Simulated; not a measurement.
# C3H5ClOSi: single point in a Gaussian basis from a Python script

Aim: a single point in a Gaussian basis, for C3H5ClOSi, run from a script. SMILES: [SiH3]OC#CCCl.

Computed with an electronic-structure code through its Python package. Level of theory: PBE/cc-pVDZ.

## 1. The system

Bond lengths: Si1–O2 1.631 Å, O2–C3 1.340 Å, C3–C4 1.211 Å, C4–C5 1.455 Å, C5–Cl6 1.791 Å, Si1–H7 1.504 Å, Si1–H8 1.424 Å, Si1–H9 1.558 Å, C5–H10 1.106 Å, C5–H11 1.054 Å. Angles (14 of 15 angles, heavy atoms first): Si1–O2–C3 117.7°, O2–C3–C4 172.5°, C3–C4–C5 172.2°, C4–C5–Cl6 110.9°, O2–Si1–H7 109.1°, O2–Si1–H8 112.1°, O2–Si1–H9 110.5°, C4–C5–H10 107.3°, C4–C5–H11 112.0°, Cl6–C5–H10 106.7°, Cl6–C5–H11 108.4°, H7–Si1–H8 110.4°, H7–Si1–H9 106.4°, H8–Si1–H9 108.0°.

No structure file is read: the coordinates are typed or built in the script.

## 2. Script

Input file energy_c3h5closi.py:

```python
'''Single point of C3H5ClOSi.'''

import json

import dft
import numpy as np

SETTINGS = {
    'basis_set': 'cc-pVDZ',
    'functional': 'pbe',
}

geometry_ang = [
    ('Si', (-0.7109, -1.5628, 1.8068)),
    ('O', (0.5673, -1.4367, 0.8011)),
    ('C', (0.5684, -0.4279, -0.0816)),
    ('C', (0.7264, 0.4804, -0.8666)),
    ('C', (0.723, 1.5528, -1.8495)),
    ('Cl', (-0.7349, 2.5778, -1.671)),
    ('H', (-1.9702, -1.6741, 0.992)),
    ('H', (-0.5916, -2.6738, 2.6899)),
    ('H', (-0.857, -0.2742, 2.6694)),
    ('H', (1.5945, 2.1982, -1.6338)),
    ('H', (0.7505, 1.1832, -2.8362)),
]
c3h5closi = dft.Crystal.molecule()
for symbol, xyz in geometry_ang:
    c3h5closi = c3h5closi.atom(symbol, xyz)

calc = (
    c3h5closi.calculation()
    .basis(gaussian=SETTINGS['basis_set'])
    .functional(SETTINGS['functional'])
    .forces()
)
done = calc.run()
r = done.report

print(f'E = {r["free_energy_ev"]:.6f} eV = {r["free_energy_ev"] / 27.211386246:.7f} Ha')
print('converged:', r['converged'], ' doubts:', r['published_state_doubts'] or 'none')

state = r['mean_field']['state']
print(f'mean field: {state["energy"]["hartree"]:.7f} Ha, <S^2> = {abs(state["spin_squared"]):.4f}, stability: {state.get("stability", {}).get("kind")}')

symbols = [site.symbol for site in c3h5closi.cartesian_sites]
print('forces (eV/A)')
for symbol, f in zip(symbols, r['forces_ev_ang']):
    print(f'  {symbol:2s} {f[0]:9.4f} {f[1]:9.4f} {f[2]:9.4f}')

charges = r['charge_distribution']
dipole = np.array(charges['dipole_moment_e_ang']) * 4.803205
print('dipole (D): {:.3f} {:.3f} {:.3f}, length {:.3f}'.format(*dipole, np.linalg.norm(dipole)))
print('atom  Mulliken   Lowdin')
for symbol, m, l in zip(symbols, charges['mulliken_charges_e'], charges['lowdin_charges_e']):
    print(f'{symbol:4s} {m:9.3f} {l:8.3f}')
with open('c3h5closi.json', 'w') as handle:
    json.dump({k: r[k] for k in ('free_energy_ev', 'reference_energy_ev', 'n_occupied', 'n_virtual')}, handle, indent=1)
```

## 3. What the engine is handed

The package turns the script's settings into the engine's input:

```yaml
crystal:
  periodic: [false, false, false]
  atoms:
    - { symbol: Si, position_ang: [-0.7109, -1.5628, 1.8068] }
    - { symbol: O, position_ang: [0.5673, -1.4367, 0.8011] }
    - { symbol: C, position_ang: [0.5684, -0.4279, -0.0816] }
    - { symbol: C, position_ang: [0.7264, 0.4804, -0.8666] }
    - { symbol: C, position_ang: [0.723, 1.5528, -1.8495] }
    - { symbol: Cl, position_ang: [-0.7349, 2.5778, -1.671] }
    - { symbol: H, position_ang: [-1.9702, -1.6741, 0.992] }
    - { symbol: H, position_ang: [-0.5916, -2.6738, 2.6899] }
    - { symbol: H, position_ang: [-0.857, -0.2742, 2.6694] }
    - { symbol: H, position_ang: [1.5945, 2.1982, -1.6338] }
    - { symbol: H, position_ang: [0.7505, 1.1832, -2.8362] }
basis:
  gaussian:
    orbitals: cc-pVDZ
hamiltonian:
  xc: pbe
output:
  forces: true
```

## 4. Running it

Launch:

```
$ python energy_c3h5closi.py
```

The program printed:

```text
E = -25622.205427 eV = -941.5986821 Ha
converged: True  doubts: none
mean field: -941.5986821 Ha, <S^2> = 0.0000, stability: minimum
forces (eV/A)
  Si   -3.3287    1.8701    1.6533
  O     2.4533    0.9927   -2.5782
  C     0.2567   -1.8877    1.5821
  C    -0.1362    0.7183   -0.9774
  C     0.5566    0.1939    2.3365
  Cl   -0.5835    0.4905   -0.1026
  H    -0.0281   -0.0934   -0.0729
  H     0.4792   -1.3408    0.7643
  H     0.1902   -0.5688   -0.4144
  H     0.0663    0.1945   -0.3258
  H     0.0742   -0.5694   -1.8649
dipole (D): 0.603 -1.262 0.481, length 1.480
atom  Mulliken   Lowdin
Si       0.325    0.131
O       -0.276    0.312
C       -0.177   -0.204
C        0.218   -0.163
C       -0.062   -0.126
Cl      -0.106    0.180
H       -0.038   -0.053
H       -0.037   -0.056
H       -0.041   -0.051
H        0.102    0.026
H        0.090    0.004
```

It took 4.1 s on 1 thread of Arm Neoverse V2, shared host; peak memory 0.23 GiB.

File c3h5closi.json afterwards:

```json
{
 "free_energy_ev": -25622.20542662656,
 "reference_energy_ev": -25622.20542662656,
 "n_occupied": [
  31,
  31
 ],
 "n_virtual": [
  86,
  86
 ]
}
```

Lines on the test bed's own set-up are left out of the output.

A comment line of the script is reworded here; the code is as run.

## 5. What the engine kept of the run

From the engine's report, whether the script printed it or not:

```
             item         value
SCF cycles in all            17
         orbitals           117
total energy (eV)  -25622.20543
```

## 6. Results

| quantity | value |
| --- | --- |
| total energy | -25622.2054 eV |
| largest force | 4.161 eV/Å |
| dipole moment | 1.48 D |

Forces reach 4.16 eV/Å, so the atoms aren't at rest. The geometry is a force-field or estimated start, not a minimum of this method, and the basis set is short of its limit. The Löwdin charges here are taken after orthogonalising the functions within each atom; they differ from plain Löwdin charges, and their signs can be unphysical.
